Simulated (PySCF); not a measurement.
# SeO2 (selenium dioxide) at 3 levels

Wanted: a comparison of 3 runs (B3LYP/STO-3G, wB97X-V/STO-3G, UMP2/STO-3G) of SeO2 (selenium dioxide). 

The results are computed with PySCF 2.14.0.

21 further runs of the same task are left out: 11 that didn't finish, 10 set aside as unsound or not needed.

## (1) The molecule

The species is SeO2 (3 atoms), meant as a singlet with charge 0. As SMILES, `O=[Se]=O`. The O1–Se2 distance was set to 3.518 Å, away from the relaxed value. At this shape a bond of the SMILES string is far longer than usual.

Bond lengths: Se2–O3 1.599 Å.

## (2) A single-point energy at B3LYP/STO-3G (run 1)

input.xyz reads:

```xyz
3
O2Se
O      1.609060    -2.759757     0.522173
Se    -0.515880    -0.067700    -0.261270
O      0.065880     1.359070     0.166440
```

calc.py reads:

```python
from pyscf import gto, dft

molecule = gto.M(
    atom='input.xyz',
    verbose=3,
    max_memory=1860,
    basis='sto-3g',
)

ks = dft.RKS(molecule)
ks.xc = 'b3lyp'
ks.grids.level = 5
ks.conv_tol = 1e-10
ks.kernel()
if not ks.converged:
    ks = ks.newton().run(ks.mo_coeff, ks.mo_occ)

etot = ks.e_tot
print('E = %.10f Eh' % etot)
```

On the command line:

```bash
$ OMP_NUM_THREADS=1 python calc.py
```

Log:

```text
SCF not converged.
SCF energy = -2517.20781346309
converged SCF energy = -2522.83513053771
E = -2522.8351305377 Eh
```

It took 33 s on 1 thread of Arm Neoverse V1, shared host; peak memory 0.25 GiB.

## (3) The energy at wB97X-V/STO-3G (run 2)

input.py reads:

```python
from pyscf import gto, dft

system = gto.Mole()
system.atom = [
    ('O', (1.609060, -2.759757, 0.522173)),
    ('Se', (-0.515880, -0.067700, -0.261270)),
    ('O', (0.065880, 1.359070, 0.166440)),
]
system.max_memory = 1860
system.verbose = 3
system.spin = 0
system.basis = 'sto-3g'
system.build()

mf = dft.RKS(system)
mf.xc = 'wb97x-v'
mf.nlcgrids.level = 1
mf.grids.level = 5
mf.conv_tol = 1e-10
mf.kernel()
if not mf.converged:
    mf = mf.newton().run(mf.mo_coeff, mf.mo_occ)

energy = mf.e_tot
print('E = %.10f Eh' % energy)
```

On the command line:

```bash
$ OMP_NUM_THREADS=1 python input.py
```

Log:

```text
SCF not converged.
SCF energy = -2518.60606065409

WARN: NLC contribution in gen_response is NOT included

WARN: NLC contribution in gen_response is NOT included

WARN: NLC contribution in gen_response is NOT included

WARN: NLC contribution in gen_response is NOT included

WARN: NLC contribution in gen_response is NOT included

WARN: NLC contribution in gen_response is NOT included

WARN: NLC contribution in gen_response is NOT included

WARN: NLC contribution in gen_response is NOT included

WARN: NLC contribution in gen_response is NOT included

WARN: NLC contribution in gen_response is NOT included

WARN: NLC contribution in gen_response is NOT included

WARN: NLC contribution in gen_response is NOT included

WARN: NLC contribution in gen_response is NOT included

WARN: NLC contribution in gen_response is NOT included

WARN: NLC contribution in gen_response is NOT included

WARN: NLC contribution in gen_response is NOT included

WARN: NLC contribution in gen_response is NOT included

WARN: NLC contribution in gen_response is NOT included

WARN: NLC contribution in gen_response is NOT included

WARN: NLC contribution in gen_response is NOT included

WARN: NLC contribution in gen_response is NOT included

WARN: NLC contribution in gen_response is NOT included

WARN: NLC contribution in gen_response is NOT included

converged SCF energy = -2522.661638716
E = -2522.6616387160 Eh
```

Wall time 2.9 min (1 thread of Arm Neoverse V1, shared host); peak memory 0.25 GiB.

## (4) A single-point energy at UMP2/STO-3G (run 3)

job.py reads:

```python
from pyscf import gto, mp

molecule = gto.M(
    atom='''
O      3.040683    -5.215185     0.986764
Se    -0.974872    -0.127934    -0.493729
O      0.124495     2.568270     0.314526
''',
    basis='sto-3g',
    unit='bohr',
    spin=0,
    max_memory=1860,
    verbose=3,
)

mf = molecule.UHF()
mf.conv_tol = 1e-10
mf.kernel()
if not mf.converged:
    mf = mf.newton().run(mf.mo_coeff, mf.mo_occ)
for _ in range(3):
    mo, _, stable, _ = mf.stability(return_status=True)
    if stable:
        break
    mf.kernel(mf.make_rdm1(mo, mf.mo_occ))

pt = mp.MP2(mf, frozen=11).run()
e_final = pt.e_tot
print('Final energy', e_final)
```

On the command line:

```bash
$ OMP_NUM_THREADS=1 python job.py
```

Log:

```text
WARN: HOMO -0.403631998564668 >= LUMO -0.403564028017213

SCF not converged.
SCF energy = -2517.53920709326 after 50 cycles  <S^2> = 0.96527871  2S+1 = 2.2047936
converged SCF energy = -2521.07977754352  <S^2> = 2.0048503  2S+1 = 3.0032318
<class 'pyscf.soscf.newton_ah.SecondOrderUHF'> wavefunction is stable in the internal stability analysis
E(UMP2) = -2521.12214222971  E_corr = -0.0423646861896791
E(SCS-UMP2) = -2521.12238935582  E_corr = -0.0426118122979869
Final energy -2521.1221422297112
```

Wall time 1.1 s (1 thread of Arm Neoverse V1, shared host); peak memory 0.12 GiB.

## (5) Overview of the runs

| run | level | nlc grid | integration grid | energy (Eh) | dipole moment (D) of the reference | HOMO energy (eV) | LUMO energy (eV) | wall time |
| --- | --- | --- | --- | --- | --- | --- | --- | --- |
| 1 | B3LYP/STO-3G | – | 5 | -2522.835131 | 1.04 | -2.82 | -1.60 | 33 s |
| 2 | wB97X-V/STO-3G | 1 | 5 | -2522.661639 | 0.41 | -5.22 | 1.43 | 2.9 min |
| 3 | UMP2/STO-3G | – | – | -2521.122142 | 0.37 | -6.79 | 3.95 | 1.1 s |

## (6) Outcome

```
                                           quantity           value
                                run 3: total energy  -2521.12214 Eh
        run 3: dipole moment (Hartree–Fock density)          0.37 D
         run 3: HOMO energy (Hartree–Fock orbitals)        -6.79 eV
         run 3: LUMO energy (Hartree–Fock orbitals)         3.95 eV
       run 3: HOMO–LUMO gap (Hartree–Fock orbitals)        10.74 eV
run 3: correlation energy (11 core orbitals frozen)       -42.4 mEh
           run 3: ⟨S²⟩ of the reference determinant           2.005
```

In words: Totals of different functionals can't be ranked against each other. In runs 1, 2, 3 the basis is minimal, so the values are rough. In runs 1, 2 a closed-shell determinant meets a far-stretched bond, which it describes badly. Spin contamination of the reference: run 3 ⟨S²⟩ = 2.00. Where it is this large, the reference is a mixture of spin states, and values that rest on it are in doubt. All runs together took 3.4 min, the longest 2.9 min.
